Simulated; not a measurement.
# S: from a guess to a relaxed structure, part 3 of 3

The task: take a trial cell of S to zero force and stress.

DFT PBE, scalar-relativistic, plane waves, PAW. Earlier steps stand in the parts before.

## (6) Relaxation repeated from the relaxed cell

The input, input.yaml:

```yaml
crystal:
  lattice:
    - [3.2010366161, 0.0, 0.0]
    - [-1.600518308, 2.772179028, 0.0]
    - [0.0, 0.0, 5.9099564006]
  atoms:
    - { symbol: S, position: [0.0, 0.0, 0.3398712489] }
    - { symbol: S, position: [0.0, 0.0, 0.6601287511] }
basis:
  ecutwfc: 420
kpoints:
  mp_grid: { grid: [18, 18, 10] }
hamiltonian:
  xc: pbe
scf:
  occupations: { method: gaussian, width: 0.1 }
output:
  forces: true
  stress: true
  eigenvalues: true
  write_density: true
  write_potential: true
  elf: true
  volumetric_format: npy
relax:
  adjacent_minimum: "off"
  f_tol: 0.01
  max_steps: 80
  cell: { stress_tol: 0.05 }
```

Started as:

```
> dft run input.yaml --threads 1 --pin off --max-ram 2560MiB --backend cpu --events-out ev --progress --plain --runs-dir out
```

The log of the run, cut to the lines that bear on the results:

```text
Warning: RAYON_NUM_THREADS=1 ignored (pool sized by the plan → 1); use --threads N
[...]
Pseudopotentials: kind: paw
Pseudopotential: S, paw, valence charge 6, recommended cutoff 420 eV (normal), S.paw
Functional definition: PBE
[...]
Crystal: 2 atoms, lattice volume = 52.444 Å³
Basis set: ecut = 420 eV, 1051 PW (Γ), exchange–correlation on 48×48×80 points (8 copies of the dense FFT grid, shifted against one another)
[...]
--- Relaxed structure (1 steps of the walk, 1 accepted, 1 SCFs on fresh bases) ---
  F+E_penalty+E_count = -1803.71001188 eV   max|allowed force component| = 1.499e-3 eV/Å   (the final SCF, on the basis selected at the relaxed cell)
  cell:  # Å, volume = 52.4440 Å³
    - [3.2010366161076353, -2.886745876997622e-11, 0.0]
    - [-1.6005183080288177, 2.7721790280078213, 0.0]
    - [0.0, 0.0, 5.9099564006]
  atoms:
    - { symbol: S, position: [0.0, 0.0, 0.33987124890000003] }
    - { symbol: S, position: [0.0, 0.0, 0.6601287511] }
```

Wall time 13 s (1 thread of Arm Neoverse V2, shared host); peak memory 0.4 GiB.

The steps of the relaxation:

| step | E - E(step 1) (eV/cell) | largest force component (eV/Å) | pressure (GPa) | volume (Å³) |
| --- | --- | --- | --- | --- |
| 1 | 0.0000 | 0.0014 | 0.01 | 52.44 |
| 2 | 0.0000 | 0.0015 | 0.01 | 52.44 |

Step 1 is the start. Step 2 repeats the geometry before it on a plane-wave basis chosen anew for that cell, so its energy need not be comparable with the rows above.

|  | before | after | change |
| --- | --- | --- | --- |
| a (Å) | 3.201 | 3.201 | 0.0 % |
| b (Å) | 3.201 | 3.201 | 0.0 % |
| c (Å) | 5.910 | 5.910 | 0.0 % |
| volume (Å³/atom) | 26.22 | 26.22 | 0.0 % |
| shortest distance (Å) | 1.893 | 1.893 | 0.0 % |
| space group (0.01 Å) | P6/mmm | P6/mmm | same |

The run keeps the 24 symmetry operations of the start, so it could not have lowered the symmetry.

Density in a lattice plane of the grid's cell (edges 3.20 and 5.91 Å, at 0.000 of the third edge), which holds S.

Ten even steps from '0' (0.01 e/Å³) to '9' (1.33 e/Å³):
```
000000000000
000000000000
211000000011
543210001234
776410001467
368521012586
048621012684
577521012577
996310001369
985310001358
996310001369
577521012577
048621012684
368521012586
776410001467
543210001234
211000000011
000000000000
000000000000
000000000000
```
Columns run along the first of these edges and rows up along the second, over one cell in 12 and 20 even steps from the bottom left corner. Atoms in the plane (fractional): S at (0.00, 0.34), S at (0.00, 0.66).

ELF in the same plane.

Ten even steps from '0' (0.00) to '9' (0.90):
```
000000000000
554210001245
888641014688
999962126999
789983138998
149984148994
027984148972
147872127874
788751015788
988631013688
788751015788
147872127874
027984148972
149984148994
789983138998
999962126999
888641014688
554210001245
000000000000
000000000000
```
Columns run along the first of these edges and rows up along the second, over one cell in 12 and 20 even steps from the bottom left corner. Atoms in the plane (fractional): S at (0.00, 0.34), S at (0.00, 0.66).

Both are smooth fields of the valence electrons: close to the nuclei they are not physical.

Outside the cores ELF peaks at 0.91 beside S, off the lines to its neighbours, 0.8 Å from S; 0.81 on the S–S line, 0.9 Å from S.

## (7) Changing settings: dispersion d4, pseudopotentials.kind paw, pseudopotentials.source jth

Changes to input.yaml since step 6:

```diff
@@ -14,2 +14,4 @@
   xc: pbe
+  dispersion: d4
+  pseudopotentials: { kind: paw, source: jth }
 scf:
@@ -18,12 +20,3 @@
   forces: true
+  eigenvalues: true
   stress: true
-  eigenvalues: true
-  write_density: true
-  write_potential: true
-  elf: true
-  volumetric_format: npy
-relax:
-  adjacent_minimum: "off"
-  f_tol: 0.01
-  max_steps: 80
-  cell: { stress_tol: 0.05 }
```

Started as:

```
> dft run input.yaml --threads 1 --pin off --max-ram 2560MiB --backend cpu --events-out ev --progress --plain --runs-dir out
```

The log of the run, cut to the lines that bear on the results:

```text
Warning: basis.ecutwfc = 420 eV is below the records' recommended 780 eV, and the density's cutoff is lower with it unless basis.ecutrho_ratio is high enough to keep the records' density cutoff: compare with a run at a higher cutoff
Warning: <dir> the checks of this S dataset prove no rule for summing its radial tables, as where they were carried onto another mesh than they were made on, and Gregory's rule is taken, under which a leading mesh point left out moves its sums only by what lay on the interval it spanned. [...]
Warning: RAYON_NUM_THREADS=1 ignored (pool sized by the plan → 1); use --threads N
[...]
[... 1 set-up line as earlier in the session ...]
[...]
SCF converged after 7 iterations
Free energy (F): -1803.953137 eV
[...]
E sigma→0 (E₀):  -1803.951342 eV
Entropy (-TS):   -0.003592 eV (-1.796 meV/atom)
Fermi energy:    3.599370 eV
[...]
--- Forces (eV/Å), atoms counted from 1 ---
  atom   1  S     -0.00000000     0.00000000     0.08137800
  atom   2  S      0.00000000    -0.00000000    -0.08137800
[...]
--- Stress (GPa, compression-positive) ---
       -1.416275      -0.000000      -0.000000
        0.000000      -1.416275      -0.000000
       -0.000000      -0.000000      -1.624885
  P = ⅓ Tr σ = -1.4858 GPa (-14.858 kbar)
--- Band table (eV; the first three rows and the last of 222) ---
  k-point 0: bands = ["-13.1532", "-7.7516", "-2.3631", "2.1794", "2.1794", "5.7065", "5.7065", "7.7213", "8.7493", "10.2523"]
[...]
```

Wall time 6.2 s (1 thread of Arm Neoverse V2, shared host); peak memory 0.36 GiB.

```tsv
run	ending	energy change	pressure (GPa)	gap (eV)	force (eV/Å)	cycles	time
step 6	converged	-	0.0	0.00	0.00	-	13 s
variant	converged	not comparable	-1.5	0.00	0.08	7	6.2 s
```

Total energies don't compare across a change of potentials; the pressure goes from 0.0 to -1.5 GPa and the largest force goes from 0.00 to 0.08 eV/Å. The dispersion term changed too. The cutoff is far under what these potentials recommend, so these values carry a basis error that can be large.

## (8) Results

This closing draws on all 3 parts. Changes of volume or cell count from the first structure of part 1.

```
                              quantity                                                                       value
symmetry at the end (tolerance 0.05 Å)                                                space group P6/mmm (No. 191)
                     conventional cell  a = 3.201 Å, b = 3.201 Å, c = 5.910 Å, α = 90.00°, β = 90.00°, γ = 120.00°
                                volume                                                               26.22 Å³/atom
        energy over the standard state                                                               +0.21 eV/atom
                       gap on the mesh                                                                none (metal)
```

**Reading.** The space group P6/mmm (No. 191) is kept, and the volume per atom shrinks by 10.3 % from the first guess. It lies above the element's standard state, so it is metastable at best. No finished test with a distortion of lower symmetry is shown, so the end may be a saddle point. The final runs have no spin polarisation, so no magnetic state was tried and one may lie lower.
